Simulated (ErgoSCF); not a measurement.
# One shape, several levels: CuCl (cuprous chloride)

Wanted: a comparison of 4 runs (HF/STO-3G, HF/def2-SVP, PBE0/def2-SVP, CAM-B3LYP/def2-TZVP) of CuCl (cuprous chloride). 

The calculation is run with ErgoSCF 3.8.

### 1 The structure to begin with

CuCl: 2 atoms, total charge 0, spin state singlet. As SMILES, `[Cl][Cu]`. The shape is that of a PBE0-D4/def2-TZVP optimisation.

Bond lengths: Cl1–Cu2 2.076 Å.

### 2 The energy at HF/STO-3G (run 1)

The input, mol.xyz:

```xyz
2
ClCu
Cl     0.898300    -0.345200     0.446400
Cu    -0.868800     0.285000    -0.442400
```

The input, input.ego:

```
# ClCu, HF
set_nthreads(1)
scf.max_number_of_iterations = 120
scf.output_mulliken_pop = 1
basis = "STO-3G"
scf.use_diagonalization = 1
tmpdir = "."
spin_polarization = 0
molecule "mol.xyz"
run "HF"
```

The basis set STO-3G is read from a file made from the Basis Set Exchange's data (not shown).

Run with:

```
$ ergo input.ego
```

Output:

```text
[...]
INSC SCF_general constructor, number of basis functions: 27
[...]
INSC Energy   1 =      -2022.17558695594
[...]
INDE E_LUMO =          0.11898974966
[...]
INSC Energy  17 =      -2074.95112646244  ( diff      0.000000000003638 )
[...]
RESC CONVERGED after  17 iterations.
RESC FINAL ENERGY:      -2074.95112646244
[...]
INSC SCF: dipole_moment_x [atomic units] =      -0.26237735
INSC SCF: dipole_moment_y [atomic units] =       0.09357151
INSC SCF: dipole_moment_z [atomic units] =      -0.13196819
[...]
```

It took 2.7 s on 1 thread of Arm Neoverse V2, shared host; peak memory 0.26 GiB.

### 3 The energy at HF/def2-SVP (run 2)

The input, run.inp:

```
set_nthreads("env")
molecule_inline
Cl   1.69754098  -0.65233346   0.84357374
Cu  -1.64179406   0.53857195  -0.83601484
EOF
spin_polarization = 0
scf.output_mulliken_pop = 1
scf.use_diagonalization = 1
scf.max_number_of_iterations = 120
tmpdir = "."
basis = "def2-SVP"
run "HF"
```

The basis set def2-SVP is read from a file made from the Basis Set Exchange's data (not shown).

Run with:

```
$ ergo < run.inp
```

Output:

```text
[...]
INSC SCF_general constructor, number of basis functions: 49
[...]
INSC Energy   1 =      -1346.04813320802
[...]
INDE E_LUMO =          0.00823312488
[...]
INSC Energy  19 =      -2098.10048886009  ( diff      0.000000000000909 )
[...]
RESC CONVERGED after  19 iterations.
RESC FINAL ENERGY:      -2098.10048886009
[...]
INSC SCF: dipole_moment_x [atomic units] =      -2.19177945
INSC SCF: dipole_moment_y [atomic units] =       0.78165322
INSC SCF: dipole_moment_z [atomic units] =      -1.10240143
[...]
```

It took 12 s on 1 thread of Arm Neoverse V2, shared host; peak memory 0.26 GiB.

### 4 A single-point energy at PBE0/def2-SVP (run 3)

The input, geom.xyz:

```xyz
2

Cl     0.898300    -0.345200     0.446400
Cu    -0.868800     0.285000    -0.442400
```

The input, job.ego:

```
set_nthreads("env")
molecule "geom.xyz"
scf.max_number_of_iterations = 120
XC.radint = 1e-11
scf.output_mulliken_pop = 1
scf.use_diagonalization = 1
basis = "def2-SVP"
charge = 0
XC.angint = 41
XC.sparse_mode = 0
tmpdir = "."
run "PBE0"
```

The basis set def2-SVP is read from a file made from the Basis Set Exchange's data (not shown).

Run with:

```
$ ergo < job.ego
```

Output:

```text
[...]
INDF Weighted mixed functional:
[...]
INSC Energy   1 =      -1360.65848730040
[...]
INDE E_LUMO =         -0.08871214932
[...]
INSC Energy  22 =      -2099.96639652256  ( diff     -0.000000000009095 )
[...]
RESC CONVERGED after  22 iterations.
RESC FINAL ENERGY:      -2099.96639652256
[...]
INSC SCF: dipole_moment_x [atomic units] =      -1.77625304
INSC SCF: dipole_moment_y [atomic units] =       0.63346436
INSC SCF: dipole_moment_z [atomic units] =      -0.89340372
[...]
```

Run time: 17 s. Hardware: 1 thread of Arm Neoverse V2, shared host; peak memory 0.26 GiB.

### 5 A single-point energy at CAM-B3LYP/def2-TZVP (run 4)

The input, input.ego:

```
# ClCu
set_nthreads(1)
molecule_inline
Cl     1.69754098    -0.65233346     0.84357374
Cu    -1.64179406     0.53857195    -0.83601484
EOF
basis = "def2-TZVP"
scf.max_number_of_iterations = 120
scf.use_diagonalization = 1
XC.sparse_mode = 0
XC.angint = 41
scf.output_mulliken_pop = 1
XC.radint = 1e-11
tmpdir = "."
run "Camb3lyp"
```

The basis set def2-TZVP is read from a file made from the Basis Set Exchange's data (not shown).

Run with:

```
$ ergo input.ego
```

Output:

```text
[...]
INSC SCF_general constructor, number of basis functions: 82
[...]
INSC Energy   1 =      -1034.24051009471
[...]
INDE E_LUMO =         -0.07487533777
[...]
INSC Energy  24 =      -2100.88789602322  ( diff      0.000000000004093 )
[...]
RESC CONVERGED after  24 iterations.
RESC FINAL ENERGY:      -2100.88789602322
[...]
INSC SCF: dipole_moment_x [atomic units] =      -1.76620714
INSC SCF: dipole_moment_y [atomic units] =       0.62988172
INSC SCF: dipole_moment_z [atomic units] =      -0.88835093
[...]
```

Run time: 77 s. Hardware: 1 thread of Arm Neoverse V2, shared host; peak memory 0.26 GiB.

### 6 The series

```tsv
run	level	integration grid	radint	angular grid order	energy (Eh)	dipole moment (D)	wall time
1	HF/STO-3G	–	–	–	-2074.951126	0.78	2.7 s
2	HF/def2-SVP	–	–	–	-2098.100489	6.54	12 s
3	PBE0/def2-SVP	Turbo	1e-11	41	-2099.966397	5.30	17 s
4	CAM-B3LYP/def2-TZVP	Turbo	1e-11	41	-2100.887896	5.27	77 s
```

### 7 What came out

```
            quantity           value
 run 4: total energy  -2100.88790 Eh
run 4: dipole moment          5.27 D
```

What this shows: The dipole moment runs from 0.78 D (HF/STO-3G) to 6.54 D (HF/def2-SVP). Totals of different functionals can't be ranked against each other. In run 1 the basis is minimal, so dipoles, gaps and forces are rough. All runs together took 1.8 min, the longest 77 s.
